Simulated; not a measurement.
This script for a rigid scan of one bond length of BGeH6PSi, SMILES [BH]1[SiH2][PH][GeH2]1 with the program through its Python package holds a mistake.

Script `scan_bgeh6psi.py`:
```python
import dft as az
import numpy as np

geometry_ang = [
    ("B", (-0.7748, 0.6017, -0.8791)),
    ("Si", (0.6882, -0.6048, -1.0516)),
    ("P", (1.2307, -0.7044, 1.0478)),
    ("Ge", (-0.3714, 0.7837, 1.1052)),
    ("H", (-1.5894, 1.136, -1.6554)),
    ("H", (1.7659, 0.0067, -1.8621)),
    ("H", (0.2913, -1.9145, -1.5474)),
    ("H", (0.4298, -1.82, 1.3194)),
    ("H", (-1.626, 0.2697, 2.0042)),
    ("H", (0.0387, 2.1948, 1.5219)),
]
geometry = az.Crystal.molecule()
for symbol, xyz in geometry_ang:
    geometry = geometry.atom(symbol, xyz)

symbols = [site.symbol for site in geometry.cartesian_sites]
start = np.array([site.position_ang for site in geometry.cartesian_sites])
axis = (start[8] - start[3]) / np.linalg.norm(start[8] - start[3])
moving = [8]
lengths, energies = [1.432, 1.497, 1.562, 1.627, 1.692, 1.757, 1.822, 1.92], []
for length in lengths:
    xyz = start.copy()
    xyz[moving] += (length - np.linalg.norm(start[8] - start[3])) * axis
    point = az.Crystal.molecule()
    for symbol, place in zip(symbols, xyz):
        point = point.atom(symbol, place.tolist())
    model = (
        point.calculation()
        .basis(gaussian="def2-SVP")
        .functional("hf")
    )
    summary = model.run(threads=1).report
    energies.append(summary["total_energy"])
    print(f"r = {length:6.3f} A  E = {energies[-1]:.5f} eV  <S^2> = {abs(summary['mean_field']['state']['spin_squared']):.3f}")

fit = np.polynomial.Polynomial.fit(lengths, np.array(energies) - min(energies), 4).convert()
roots = [r.real for r in fit.deriv().roots() if abs(r.imag) < 1e-9 and fit.deriv(2)(r.real) > 0]
r_e = min(roots, key=lambda r: abs(r - lengths[int(np.argmin(energies))]))
print(f"minimum of the fit at {r_e:.4f} A, force constant {fit.deriv(2)(r_e):.2f} eV/A^2")
```

```console
$ python scan_bgeh6psi.py
Traceback (most recent call last):
  File "scan_bgeh6psi.py", line 37, in <module>
    energies.append(summary["total_energy"])
                    ~~~~~~~^^^^^^^^^^^^^^^^
KeyError: 'total_energy'
$ echo $?
1
```

Why does it end like this?

The fault: the report has no such key (the free energy stands under free_energy_ev). Mended:

```diff
--- before
+++ after
@@ -36,3 +36,3 @@
     summary = model.run(threads=1).report
-    energies.append(summary["total_energy"])
+    energies.append(summary["free_energy_ev"])
     print(f"r = {length:6.3f} A  E = {energies[-1]:.5f} eV  <S^2> = {abs(summary['mean_field']['state']['spin_squared']):.3f}")
```

With that change:

```console
$ python scan_bgeh6psi.py
r =  1.432 A  E = -74359.36309 eV  <S^2> = 0.000
r =  1.497 A  E = -74359.46821 eV  <S^2> = 0.000
r =  1.562 A  E = -74359.48308 eV  <S^2> = 0.000
r =  1.627 A  E = -74359.42963 eV  <S^2> = 0.000
r =  1.692 A  E = -74359.32492 eV  <S^2> = 0.000
r =  1.757 A  E = -74359.18222 eV  <S^2> = 0.000
r =  1.822 A  E = -74359.01186 eV  <S^2> = 0.000
r =  1.920 A  E = -74358.72004 eV  <S^2> = 0.000
minimum of the fit at 1.5418 A, force constant 17.65 eV/A^2
```

Caveats:
- Total energies depend on the basis set; only differences at equal settings carry meaning.
- The rest of the molecule is held rigid at a force-field or estimated start geometry, and the basis set is modest; single-reference methods fail as a bond breaks.
- Hartree-Fock leaves correlation out, so bond, atomisation and ionisation energies come out well too low.
- The orbitals are restricted, so S² is zero by construction.
- Finished in 27 s on 1 thread of Arm Neoverse V1, with other jobs on the host, peak memory 0.31 GiB.
